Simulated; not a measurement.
# ScCo: what a guessed cell relaxes into, part 2 of 2

The task: take a trial cell of ScCo to zero force and stress.

DFT PBE, scalar-relativistic, plane waves, PAW. Earlier steps stand in the parts before.

**4. Final relaxation**

The end of the coarse run is made exact in the group found at a tolerance of 0.06 Å and reduced to its primitive cell. The moments had died out, so spin is switched off.

input.yaml

```yaml
crystal:
  lattice:
    - [0.0, 2.7887946318, 2.7887946318]
    - [2.7887946318, 0.0, 2.7887946318]
    - [2.7887946318, 2.7887946318, 0.0]
  atoms:
    - { symbol: Sc, position: [0.25, 0.25, 0.25] }
    - { symbol: Co, position: [0.0, 0.0, 0.0] }
basis:
  ecutwfc: 420
kpoints:
  mp_grid: { grid: [12, 12, 12] }
hamiltonian:
  xc: pbe
scf:
  occupations: { method: gaussian, width: 0.01 }
output:
  forces: true
  stress: true
  eigenvalues: true
  write_density: true
  write_potential: true
  elf: true
  volumetric_format: npy
relax:
  adjacent_minimum: "off"
  f_tol: 0.01
  max_steps: 80
  cell: { stress_tol: 0.05 }
```

Launch:

```bash
$ dft run input.yaml --threads 1 --pin off --max-ram 2560MiB --backend cpu --events-out ev --progress --plain --runs-dir out
```

The program printed:

```text
Warning: RAYON_NUM_THREADS=1 ignored (pool sized by the plan → 1); use --threads N
Engine: dft, x86_64-unknown-linux-gnu
Pseudopotentials: kind: paw
Pseudopotential: Sc, paw, valence charge 11, recommended cutoff 420 eV (normal), Sc.paw
Pseudopotential: Co, paw, valence charge 17, recommended cutoff 420 eV (normal), Co.paw
Functional definition: PBE
  parameter kappa = 0.804
  parameter beta = 0.06672455060314922
  exchange = pbe_x(kappa = kappa, mu = beta*pi^2/3)
  correlation = pbe_c(beta = beta)
Crystal: 2 atoms, lattice volume = 43.379 Å³
Basis set: ecut = 420 eV, 869 PW (Γ), exchange–correlation on 54×54×54 points (8 copies of the dense FFT grid, shifted against one another)
Bands: 18, of which v1, the nominal top of the filled ones, is band 14 counted from 1 (13 counted from 0)
Symmetry: 24 space group operations
Space group: F-43m (ITA 216), of the structure as read, at distance tolerance 3.5e-5 Å
k-points: 72 of 1728 (time reversal used)
Non-local potential: Sc, projectors of the file, l = 0: 3, l = 1: 2, l = 2: 3, l = 3: 1
Non-local potential: Co, projectors of the file, l = 0: 3, l = 1: 2, l = 2: 3, l = 3: 1
PAW form: soft (Blöchl's): semilocal exchange-correlation on the pseudo side does not see the compensation charge
PAW one-centre angular grid: Sc, 590 points (default); XC on 64 Gauss nodes
PAW one-centre angular grid: Co, 590 points (default); XC on 64 Gauss nodes
Initial density: superposition of atomic densities (neutral atoms: chi_scale 0, normalization atom), corrected by the library's trained network
Initial wavefunctions: pseudopotential atomic-orbital guess
Functional: x = pbe(κ = 0.804, μ = 0.2195149727645171), c = pbe(β = 0.06672455060314922)
SCF iter   1: F=—  HF=-7260.113812 eV  |F-HF|=—  |Δ(HF+E_count)|=         —  Δρ=4.55e-2  dr2=8.09e-1  ethr=1.77e-3  ⟨swp⟩=4.5  Hψ=5559  notcnv=0
preconditioner: auto → none  [insulator: Δε(μ)=0.232 eV  Ē_g=3.308 eV  σ=0.010 eV  W_gap=1.00  n_scr=14 (ndim 8)  ℏωp=19.5 eV  f_vac=0.000  D(μ)=0.00/eV (n_scr^D=0)  ε∞_Penn≈35.9]
SCF iter   2: F=—  HF=-7260.068891 eV  |F-HF|=—  |Δ(HF+E_count)|=   4.49e-2  Δρ=1.14e-2  dr2=6.57e-2  ethr=1.77e-3  ⟨swp⟩=2.0  Hψ=2090  notcnv=0
SCF iter   3: F=—  HF=-7260.065065 eV  |F-HF|=—  |Δ(HF+E_count)|=   3.83e-3  Δρ=2.35e-3  dr2=1.88e-3  ethr=2.35e-4  ⟨swp⟩=2.1  Hψ=1718  notcnv=0
SCF iter   4: F=—  HF=-7260.065322 eV  |F-HF|=—  |Δ(HF+E_count)|=   2.57e-4  Δρ=5.51e-4  dr2=3.86e-5  ethr=6.70e-6  ⟨swp⟩=2.5  Hψ=1919  notcnv=0
SCF iter   5: F=—  HF=-7260.065411 eV  |F-HF|=—  |Δ(HF+E_count)|=   8.94e-5  Δρ=9.51e-5  dr2=4.20e-6  ethr=1.38e-7  ⟨swp⟩=2.0  Hψ=1594  notcnv=0
SCF iter   6: F=-7260.065411 eV  HF=-7260.065411 eV  |F-HF|=1.63e-8  |Δ(HF+E_count)|=   2.99e-7  Δρ=1.15e-5  dr2=3.88e-8  ethr=3.57e-10  ⟨swp⟩=6.7  Hψ=7702  notcnv=0
the search or the solves at the SCF's close seem to have found levels that the self-consistency loop had missed (the run counts 1). By its estimate they hold under 1e-12 electrons; where the run keeps them, the occupations were computed again with them
SCF 1 converged in 6 iterations: F = -7260.065411 eV  dr2 = 3.88e-8
relax step   1: F+E_penalty+E_count = -7260.06541124 eV  Δ(F+E_penalty+E_count) = +0.000e0 eV  max|allowed force component| = 5.459e-16 eV/Å  Δτ_max = 0.0000 Å  P = -0.108 GPa  Ω = 43.379 Å³  (6 SCF iters, dr2 threshold 1.00e-7 eV, accepted)
Crystal: 2 atoms, lattice volume = 43.331 Å³
Initial density: handed on by an earlier stage of this run
Initial wavefunctions: those handed on with the density
iter 1 solved again at ethr=6.64e-8 eV; its pass at ethr=3.10e-3 eV (dr2=1.86e-5 eV) is discarded
SCF iter   1: F=—  HF=-7260.065457 eV  |F-HF|=—  |Δ(HF+E_count)|=         —  Δρ=1.89e-4  dr2=1.44e-5  ethr=6.64e-8  ⟨swp⟩=2.6  Hψ=7010  notcnv=0
preconditioner: auto → none  [insulator: Δε(μ)=0.073 eV  Ē_g=3.162 eV  σ=0.010 eV  W_gap=1.00  n_scr=14 (ndim 8)  ℏωp=19.5 eV  f_vac=0.000  D(μ)=0.00/eV (n_scr^D=0)  ε∞_Penn≈39.2]
SCF iter   2: F=—  HF=-7260.065450 eV  |F-HF|=—  |Δ(HF+E_count)|=   7.42e-6  Δρ=6.17e-5  dr2=1.79e-6  ethr=5.15e-8  ⟨swp⟩=1.0  Hψ=1296  notcnv=0
SCF iter   3: F=—  HF=-7260.065450 eV  |F-HF|=—  |Δ(HF+E_count)|=   8.30e-8  Δρ=2.24e-5  dr2=1.52e-7  ethr=6.39e-9  ⟨swp⟩=1.0  Hψ=1296  notcnv=0
iter 4 did not close the SCF: its close was put off for the readings that it lacked (scf_convergence_deferred on its scf_iter line)
SCF iter   4: F=-7260.065450 eV  HF=-7260.065450 eV  |F-HF|=2.28e-9  |Δ(HF+E_count)|=   4.25e-9  Δρ=2.68e-6  dr2=1.07e-9  ethr=5.44e-10  ⟨swp⟩=2.0  Hψ=1652  notcnv=0
iter 5 did not close the SCF: its close was put off for the readings that it lacked (scf_convergence_deferred on its scf_iter line)
SCF iter   5: F=-7260.065450 eV  HF=-7260.065450 eV  |F-HF|=5.28e-11  |Δ(HF+E_count)|=   2.68e-9  Δρ=3.94e-7  dr2=7.22e-11  ethr=3.81e-12  ⟨swp⟩=2.0  Hψ=1726  notcnv=0
SCF iter   6: F=-7260.065450 eV  HF=-7260.065450 eV  |F-HF|=0.00e0  |Δ(HF+E_count)|=  9.09e-12  Δρ=9.39e-8  dr2=3.09e-12  ethr=1.00e-12  ⟨swp⟩=4.0  Hψ=5595  notcnv=0
SCF 2 converged in 6 iterations: F = -7260.065450 eV  dr2 = 3.09e-12
relax step   2: F+E_penalty+E_count = -7260.06544976 eV  Δ(F+E_penalty+E_count) = -3.852e-5 eV  max|allowed force component| = 6.476e-16 eV/Å  Δτ_max = 0.0000 Å  P = -0.048 GPa  Ω = 43.331 Å³  energy of the carried Pulay correction = +1.489e-5 eV  (6 SCF iters, accepted)
Initial wavefunctions: pseudopotential atomic-orbital guess (no wavefunctions were taken with the density)
iter 1 solved again at ethr=1.52e-7 eV; its pass at ethr=3.10e-3 eV (dr2=4.26e-5 eV) is discarded
SCF iter   1: F=—  HF=-7260.065444 eV  |F-HF|=—  |Δ(HF+E_count)|=         —  Δρ=4.74e-6  dr2=1.28e-9  ethr=1.52e-7  ⟨swp⟩=3.0  Hψ=9053  notcnv=0
eigensolver tolerance schedule: the retry pair's looser diagonalisation over-reported the residual by 33365.14 of it (diagonalisation noise at an unbounded share of the residual, at the tolerance the schedule requests for it); recorded, not acted on — ethr = c·dr2/N_el stays at c = 1.0e-1
preconditioner: auto → none  [insulator: Δε(μ)=0.072 eV  Ē_g=3.162 eV  σ=0.010 eV  W_gap=1.00  n_scr=14 (ndim 8)  ℏωp=19.5 eV  f_vac=0.000  D(μ)=0.00/eV (n_scr^D=0)  ε∞_Penn≈39.2]
SCF iter   2: F=—  HF=-7260.065432 eV  |F-HF|=—  |Δ(HF+E_count)|=   1.15e-5  Δρ=2.46e-6  dr2=3.75e-10  ethr=4.56e-12  ⟨swp⟩=3.2  Hψ=2821  notcnv=0
SCF iter   3: F=—  HF=-7260.065432 eV  |F-HF|=—  |Δ(HF+E_count)|=  1.82e-11  Δρ=4.19e-7  dr2=6.41e-11  ethr=1.34e-12  ⟨swp⟩=2.1  Hψ=2052  notcnv=0
iter 4 did not close the SCF: its close was put off for the readings that it lacked (scf_convergence_deferred on its scf_iter line)
SCF iter   4: F=-7260.065432 eV  HF=-7260.065432 eV  |F-HF|=0.00e0  |Δ(HF+E_count)|=  1.64e-11  Δρ=1.23e-7  dr2=4.64e-12  ethr=1.00e-12  ⟨swp⟩=1.0  Hψ=1296  notcnv=0
iter 5 did not close the SCF: its close was put off for the readings that it lacked (scf_convergence_deferred on its scf_iter line)
SCF iter   5: F=-7260.065432 eV  HF=-7260.065432 eV  |F-HF|=9.09e-13  |Δ(HF+E_count)|=  3.64e-12  Δρ=4.71e-8  dr2=6.27e-13  ethr=1.00e-12  ⟨swp⟩=1.0  Hψ=1296  notcnv=0
iter 6 did not close the SCF: its close was put off for the readings that it lacked (scf_convergence_deferred on its scf_iter line)
SCF iter   6: F=-7260.065432 eV  HF=-7260.065432 eV  |F-HF|=9.09e-13  |Δ(HF+E_count)|=  1.82e-12  Δρ=8.80e-9  dr2=1.06e-14  ethr=1.00e-12  ⟨swp⟩=1.0  Hψ=1296  notcnv=0
iter 7 did not close the SCF: its close was put off for the readings that it lacked (scf_convergence_deferred on its scf_iter line)
SCF iter   7: F=-7260.065432 eV  HF=-7260.065432 eV  |F-HF|=4.55e-12  |Δ(HF+E_count)|=  3.64e-12  Δρ=1.75e-9  dr2=9.73e-16  ethr=1.00e-12  ⟨swp⟩=1.0  Hψ=1296  notcnv=0
SCF iter   8: F=-7260.065432 eV  HF=-7260.065432 eV  |F-HF|=2.73e-12  |Δ(HF+E_count)|=  2.73e-12  Δρ=3.41e-10  dr2=1.71e-17  ethr=1.00e-12  ⟨swp⟩=1.1  Hψ=2898  notcnv=0
SCF 3 converged in 8 iterations: F = -7260.065432 eV  dr2 = 1.71e-17
relax step   3: F+E_penalty+E_count = -7260.06543223 eV  Δ(F+E_penalty+E_count) = +1.753e-5 eV  max|allowed force component| = 5.736e-16 eV/Å  Δτ_max = 0.0000 Å  P = -0.048 GPa  Ω = 43.331 Å³  stress off target by 4.82e-2 GPa  SCF on the basis re-selected at this cell (its energy is not comparable with the rows above)  (8 SCF iters)
basis re-selected at this cell: Δ(F+E_penalty+E_count) = +1.753e-5 eV, ΔP = -0.000 GPa vs the last step (what re-selecting the basis moved, of the pressure what is left beyond the Pulay correction that the steps carried, after the strain that the cell walked since its last selection, with what the two solves' SCF thresholds leave and, on support functions, any second-order correction that the steps lacked; it is no measure of the basis error at this ecutwfc). This SCF's stress stands 4.82e-2 GPa from its target on what of the cell is left free (relax.cell.stress_tol is 5.00e-2 GPa) and its largest allowed force component is 5.74e-16 eV/Å (relax.f_tol is 1.00e-2 eV/Å): within both
SCF converged after 8 iterations
Free energy (F): -7260.065432 eV
Harris-Foulkes:  -7260.065432 eV  (|F-HF|=2.73e-12)
Internal energy: -7260.065432 eV  (E = F + TS)
E sigma→0 (E₀):  -7260.065432 eV
Fermi energy:    8.611651 eV
--- Per-component energies (eV) ---
  E_band       = -556.939624
  E_kinetic    = 725.069718
  E_local      = -5078.127029  (includes V_loc(G=0)·N_el)
  E_nonlocal   = 548.574018
  E_hartree    = 2103.662071
  E_xc         = -262.230726
  E_vxc        = -332.785346  (∫ρ·V_xc dr)
  E_paw        = -2482.282953  (= ΣΔE_a)
  E_vpaw       = -626.995215  (= ΣTr[D̂ρ^β])
  E_aug_tail   = 0.000089  (compensation charges beyond the density's cutoff)
  E_ewald      = -2814.730620
  E_smearing   = -0.000000  (= −TS)
  E_closure    = -0.000000  (closes the sum)
  Σ components = -7260.065432   (vs F -7260.065432, Δ=0.00e0)
--- Forces (eV/Å), atoms counted from 1 ---
  atom   1  Sc     0.00000000    -0.00000000    -0.00000000
  atom   2  Co    -0.00000000     0.00000000    -0.00000000
  max |Σ_I F_I| component: 6.29e-16 eV/Å
--- Stress (GPa, compression-positive) ---
       -0.048207       0.000000       0.000000
        0.000000      -0.048207       0.000000
        0.000000       0.000000      -0.048207
  P = ⅓ Tr σ = -0.0482 GPa (-0.482 kbar)
--- Band table (eV; the first three rows and the last of 72) ---
  k-point 0: bands = ["-84.7108", "-48.0819", "-48.0819", "-48.0819", "-39.9657", "-18.6381", "-18.6381", "-18.6381", "3.9223", "7.8780", "7.8780", "8.1301", "8.1301", "8.1301", "10.4959", "10.4959", "10.4959", "12.5602"]
  k-point 1: bands = ["-84.7108", "-48.0821", "-48.0819", "-48.0819", "-39.9651", "-18.6420", "-18.6385", "-18.6385", "4.0359", "7.8363", "7.8363", "8.1282", "8.1836", "8.1836", "10.3745", "10.5233", "10.5233", "12.5390"]
  k-point 2: bands = ["-84.7107", "-48.0827", "-48.0820", "-48.0820", "-39.9634", "-18.6525", "-18.6395", "-18.6395", "4.3685", "7.7807", "7.7807", "8.1273", "8.2642", "8.2642", "10.0401", "10.6047", "10.6047", "12.4924"]
  k-point 71: bands = ["-84.7106", "-48.0855", "-48.0829", "-48.0826", "-39.9533", "-18.6793", "-18.6713", "-18.6540", "7.1886", "7.2116", "8.1973", "8.2012", "8.3815", "8.4332", "9.5105", "10.3506", "11.3832", "12.7026"]
--- Relaxed structure (2 steps of the walk, 2 accepted, 1 SCFs on fresh bases) ---
  F+E_penalty+E_count = -7260.06543223 eV   max|allowed force component| = 5.736e-16 eV/Å   (the final SCF, on the basis selected at the relaxed cell)
  cell:  # Å, volume = 43.3307 Å³
    - [-2.3693479952964492e-33, 2.787758716976429, 2.787758716976429]
    - [2.787758716976429, -6.751367943586657e-33, 2.787758716976429]
    - [2.787758716976429, 2.787758716976429, -7.846872930659209e-33]
  atoms:
    - { symbol: Sc, position: [0.25, 0.25, 0.25] }
    - { symbol: Co, position: [1.3520571490816205e-33, -9.72948813052882e-34, -1.4211167321153184e-33] }
```

Run time: 14 s. Hardware: 1 thread of Intel Xeon 6975P-C (Granite Rapids), shared host; peak memory 0.44 GiB.

Step by step:

```
step  energy from step 1 (eV/cell)  largest force component (eV/Å)  pressure (GPa)  volume (Å³)
   1                        0.0000                          0.0000           -0.11        43.38
   2                        0.0000                          0.0000           -0.05        43.33
   3                        0.0000                          0.0000           -0.05        43.33
```

Step 1 is the start. Step 3 repeats the geometry before it on a plane-wave basis chosen anew for that cell, so its energy need not be comparable with the rows above.

Lengths and angles in the start's conventional setting:

|  | before | after | change |
| --- | --- | --- | --- |
| a (Å) | 5.578 | 5.576 | 0.0 % |
| b (Å) | 5.578 | 5.576 | 0.0 % |
| c (Å) | 5.578 | 5.576 | 0.0 % |
| volume (Å³/atom) | 21.69 | 21.67 | -0.1 % |
| shortest distance (Å) | 2.415 | 2.414 | 0.0 % |
| space group (0.01 Å) | F-43m | F-43m | same |

Forces and stress were held to the start's 24 operations: a distortion of lower symmetry was not tested.

Axes a, b and c in the maps are those of this run's conventional cell (a, b, c = 5.576, 5.576, 5.576 Å).

Density in a lattice plane of the grid's cell (edges 5.58 and 5.58 Å, at 0.000 of the third edge), which holds Co.

Values in e/Å³, 12 rows by 12 columns:
```
10.60  3.00  0.40  0.13  0.07  0.05  0.04  0.05  0.07  0.13  0.40  2.99
 0.64  0.40  0.19  0.11  0.08  0.07  0.07  0.07  0.08  0.11  0.20  0.40
 0.15  0.13  0.11  0.10  0.11  0.13  0.15  0.13  0.11  0.09  0.11  0.13
 0.07  0.07  0.08  0.11  0.19  0.40  0.64  0.40  0.20  0.11  0.08  0.07
 0.04  0.05  0.07  0.13  0.40  3.00 10.60  2.99  0.40  0.13  0.07  0.05
 0.04  0.04  0.07  0.15  0.64 10.60 57.38 10.60  0.64  0.15  0.07  0.04
 0.04  0.05  0.07  0.13  0.40  2.99 10.60  3.00  0.40  0.13  0.07  0.05
 0.07  0.07  0.08  0.11  0.20  0.40  0.64  0.40  0.19  0.11  0.08  0.07
 0.15  0.13  0.11  0.09  0.11  0.13  0.15  0.13  0.11  0.10  0.11  0.13
 0.64  0.40  0.20  0.11  0.08  0.07  0.07  0.07  0.08  0.11  0.19  0.40
10.60  2.99  0.40  0.13  0.07  0.05  0.04  0.05  0.07  0.13  0.40  3.00
57.38 10.60  0.64  0.15  0.07  0.04  0.04  0.04  0.07  0.15  0.64 10.60
```
Columns run along the first of these edges and rows up along the second, over one cell in 12 and 12 even steps from the bottom left corner. Atoms in the plane (fractional): Co at (0.00, 0.00), Co at (0.50, 0.50).

ELF in the same plane.

Ten even steps from '0' (0.09) to '9' (0.98):
```
984112221100000112221148
432112211000100011221123
111121100011111000112111
112210000112221100001221
222100000122222100000122
221100001221112210000112
111000112111111121100011
100011221123432112211000
000112221148984112221100
000122211269996211222100
000112221148984112221100
100011221123432112211000
111000112111111121100011
221100001221112210000112
222100000122222100000122
112210000112221100001221
111121100011111000112111
432112211000100011221123
984112221100000112221148
996211222100000122211269
```
Columns run along the first of these edges and rows up along the second, over one cell in 24 and 20 even steps from the bottom left corner. Atoms in the plane (fractional): Co at (0.00, 0.00), Co at (0.50, 0.50).

Both are smooth fields of the valence electrons: close to the nuclei they are not physical.

**5. A further run, with the input changed**

input.yaml

```yaml
crystal:
  lattice:
    - [0.0, 2.787758717, 2.787758717]
    - [2.787758717, 0.0, 2.787758717]
    - [2.787758717, 2.787758717, 0.0]
  atoms:
    - { symbol: Sc, position: [0.25, 0.25, 0.25], spin: 2.0 }
    - { symbol: Co, position: [0.0, 0.0, 0.0] }
basis:
  ecutwfc: 420
kpoints:
  mp_grid: { grid: [12, 12, 12] }
hamiltonian:
  xc: pbe
scf:
  occupations: { method: gaussian, width: 0.01 }
  max_iter: 60
output:
  forces: true
  eigenvalues: true
  stress: true
```

Launch:

```bash
$ dft run input.yaml --threads 1 --pin off --max-ram 2560MiB --backend cpu --events-out ev --progress --plain --runs-dir out
```

The program printed:

```text
Error: inconsistent input (magnetization.spin_polarized): false but per-atom `spin:`, `per_species`, `initial_magnetization`, `magnetic_field`, or `spin_locking` is set
```

Run time: 0.02 s. Hardware: 1 thread of Intel Xeon 6975P-C (Granite Rapids), shared host; peak memory 0.04 GiB.

**6. What went wrong**

The run ended at the input check. It says: «inconsistent input (magnetization.spin_polarized): false but per-atom `spin:`, `per_species`, `initial_magnetization`, `magnetic_field`, or `spin_locking` is set»

The atoms carry spins in the input while the run has one spin channel.

The cure: switch spin polarisation on, or remove the moments.

**7. Outcome**

What follows sums up all 2 parts. Changes of volume or cell count from the first structure of part 1.

| quantity | value |
| --- | --- |
| symmetry at the end (tolerance 0.02 Å) | space group F-43m (No. 216) |
| conventional cell | a = 5.576 Å, b = 5.576 Å, c = 5.576 Å, α = 90.00°, β = 90.00°, γ = 90.00° |
| volume | 21.67 Å³/atom |
| energy over the elements | +0.95 eV/atom |
| gap on the mesh | 0.07 eV |

In words: The space group F-43m (No. 216) is kept, and the volume per atom grows by 33.3 % from the first guess. The formation energy is positive, so the separate elements lie lower. No finished test with a distortion of lower symmetry is shown, so the end may be a saddle point. Other magnetic orders were not searched.
